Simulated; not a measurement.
# The first electron to leave Ba⁶⁺

Aim: remove one electron from each of the outer sub-shells of Ba⁶⁺ ([Kr] 4d10 5s2 5p2) in turn, let the ion relax, and find the cheapest removal. The parent's configuration is the lowest that an earlier search found at this level.

Method: scalar-relativistic Kohn-Sham, LDA (Slater exchange, Perdew-Wang correlation), spin-polarised, spherical densities, finite nucleus; open shells are filled with parallel spins first. Code: a radial shooting solver on a logarithmic mesh, Libxc functionals.

3 further runs of the same task are left out: 3 set aside as unsound or not needed.

## (1) The system

```
element            : barium (Z = 56)
charge             : +6
electrons          : 50
configuration      : [Kr] 4d10 5s2 5p2
nuclear rms radius : 4.8378 fm
```

Outer shells as boxes (Hund's rule):

Ba⁶⁺
```
[Kr] core
4d [↑↓][↑↓][↑↓][↑↓][↑↓]
5s [↑↓]
5p [↑ ][↑ ][  ]
```

In the logs a row gives level, spin channel, occupation and eigenvalue; Etot, Ekin, Encl (electron-nucleus), Eh (Hartree) and Exc are energies, all in hartree; err is the last residual, it the number of iterations.

## (2) The parent, Ba⁶⁺

The parent was computed earlier with the same settings: E = -8120.420103 hartree. Its outer levels (eV):

| level | occupation | energy (eV) |
| --- | --- | --- |
| 4p up | 3 | -251.00 |
| 4p down | 3 | -250.66 |
| 4d up | 5 | -159.67 |
| 4d down | 5 | -159.21 |
| 5s up | 1 | -97.943 |
| 5s down | 1 | -95.917 |
| 5p up | 2 | -80.376 |
| 5p down | 0 | -78.276 |

## (3) Remove 5p: [Kr] 4d10 5s2 5p1

Settings of this run:

```text
Z 56
configuration [Kr] 4d10 5s2 5p1
relativity scalar-relativistic
functional lda,pw
spin polarised
nucleus finite rms 4.8378 fm
c 137.035999084
```

The log of the run:

```text
1s      1   1.0000       -1371.03116830
2s      1   1.0000        -219.50650417
2p      1   3.0000        -197.29585723
3s      1   1.0000         -48.87758211
3p      1   3.0000         -41.75321006
3d      1   5.0000         -31.37297651
4s      1   1.0000         -12.12998808
4p      1   3.0000          -9.82070369
4d      1   5.0000          -6.45752446
5s      1   1.0000          -4.09755296
5p      1   1.0000          -3.42835030
1s      2   1.0000       -1371.02804378
2s      2   1.0000        -219.50471035
2p      2   3.0000        -197.29328047
3s      2   1.0000         -48.87480527
3p      2   3.0000         -41.75018635
3d      2   5.0000         -31.37012985
4s      2   1.0000         -12.12405398
4p      2   3.0000          -9.81406610
4d      2   5.0000          -6.44826290
5s      2   1.0000          -4.05507873
5p      2   0.0000          -3.38380711
Etot -8117.230711311541
Ekin 8566.962811881187
Encl -19488.549522170288
Eh 2992.6952205414054
Exc -188.33922156384614
err 3.695377789488764e-09
it 15
```

E − E(parent) = 86.788 eV.

## (4) Remove 5s: [Kr] 4d10 5s1 5p2

Settings of this run:

```text
Z 56
configuration [Kr] 4d10 5s1 5p2
relativity scalar-relativistic
functional lda,pw
spin polarised
nucleus finite rms 4.8378 fm
c 137.035999084
```

The log of the run:

```text
1s      1   1.0000       -1371.07445390
2s      1   1.0000        -219.54916438
2p      1   3.0000        -197.33818338
3s      1   1.0000         -48.92330530
3p      1   3.0000         -41.79894586
3d      1   5.0000         -31.41843172
4s      1   1.0000         -12.17837753
4p      1   3.0000          -9.86943092
4d      1   5.0000          -6.50758185
5s      1   1.0000          -4.15586686
5p      1   2.0000          -3.48335275
1s      2   1.0000       -1371.06383403
2s      2   1.0000        -219.54303516
2p      2   3.0000        -197.33046686
3s      2   1.0000         -48.91415175
3p      2   3.0000         -41.78925755
3d      2   5.0000         -31.40935810
4s      2   1.0000         -12.15877619
4p      2   3.0000          -9.84704508
4d      2   5.0000          -6.47571570
5s      2   0.0000          -4.01747952
5p      2   0.0000          -3.34115419
Etot -8116.648088300141
Ekin 8566.257866080336
Encl -19485.248113993897
Eh 2990.71079425476
Exc -188.36863464133978
err 3.323225757800373e-09
it 15
```

E − E(parent) = 102.64 eV.

## (5) Remove 4d: [Kr] 4d9 5s2 5p2

Settings of this run:

```text
Z 56
configuration [Kr] 4d9 5s2 5p2
relativity scalar-relativistic
functional lda,pw
spin polarised
nucleus finite rms 4.8378 fm
c 137.035999084
```

The log of the run:

```text
1s      1   1.0000       -1371.48620689
2s      1   1.0000        -219.99633329
2p      1   3.0000        -197.78330760
3s      1   1.0000         -49.33021602
3p      1   3.0000         -42.20651806
3d      1   5.0000         -31.83495623
4s      1   1.0000         -12.50954400
4p      1   3.0000         -10.18591950
4d      1   5.0000          -6.79683737
5s      1   1.0000          -4.24460884
5p      1   2.0000          -3.55443352
1s      2   1.0000       -1371.47898221
2s      2   1.0000        -219.97657240
2p      2   3.0000        -197.76492703
3s      2   1.0000         -49.31361349
3p      2   3.0000         -42.18866011
3d      2   5.0000         -31.81400866
4s      2   1.0000         -12.45423634
4p      2   3.0000         -10.12993025
4d      2   4.0000          -6.73826012
5s      2   1.0000          -4.15381931
5p      2   0.0000          -3.46396146
Etot -8114.130583153985
Ekin 8564.030137753954
Encl -19463.90665841715
Eh 2973.469299577649
Exc -187.72336206844028
err 1.6080962947201377e-09
it 14
```

E − E(parent) = 171.15 eV.

## (6) Remove 4p: [Ar] 3d10 4s2 4p5 4d10 5s2 5p2

Settings of this run:

```text
Z 56
configuration [Ar] 3d10 4s2 4p5 4d10 5s2 5p2
relativity scalar-relativistic
functional lda,pw
spin polarised
nucleus finite rms 4.8378 fm
c 137.035999084
```

The log of the run:

```text
1s      1   1.0000       -1371.64652461
2s      1   1.0000        -220.06042735
2p      1   3.0000        -197.85882895
3s      1   1.0000         -49.39814212
3p      1   3.0000         -42.27530474
3d      1   5.0000         -31.89672836
4s      1   1.0000         -12.55142968
4p      1   3.0000         -10.22459535
4d      1   5.0000          -6.82902363
5s      1   1.0000          -4.25056831
5p      1   2.0000          -3.55938341
1s      2   1.0000       -1371.62359929
2s      2   1.0000        -220.04581183
2p      2   3.0000        -197.83876539
3s      2   1.0000         -49.37641446
3p      2   3.0000         -42.25165875
3d      2   5.0000         -31.87400791
4s      2   1.0000         -12.48990026
4p      2   2.0000         -10.16357590
4d      2   5.0000          -6.76830297
5s      2   1.0000          -4.16355377
5p      2   0.0000          -3.47165848
Etot -8110.740466268154
Ekin 8560.326979060406
Encl -19454.286759876042
Eh 2970.8071808450786
Exc -187.58786629759624
err 1.8394141792747239e-09
it 14
```

E − E(parent) = 263.40 eV.

## (7) What came out

| case | final configuration | Δ-SCF (eV) | −ε of the level emptied (eV) |
| --- | --- | --- | --- |
| remove 5p | [Kr] 4d10 5s2 5p1 | 86.788 | 80.376 |
| remove 5s | [Kr] 4d10 5s1 5p2 | 102.64 | 95.917 |
| remove 4d | [Kr] 4d9 5s2 5p2 | 171.15 | 159.21 |
| remove 4p | [Ar] 3d10 4s2 4p5 4d10 5s2 5p2 | 263.40 | 250.66 |

In words: Removal from 5p costs least (86.788 eV), ahead of 5s (102.64 eV). 5p is also the highest occupied level of the parent. NIST lists 86 eV (theoretical), between the same two configurations. Open shells are spherical and high-spin; term and fine-structure splittings are not resolved. Spin-orbit splitting is averaged out at the scalar-relativistic level.

Time and hardware: 5 timed runs behind this took 0.29 to 0.3 s of wall time each (median 0.3 s), on one thread (processor not recorded).
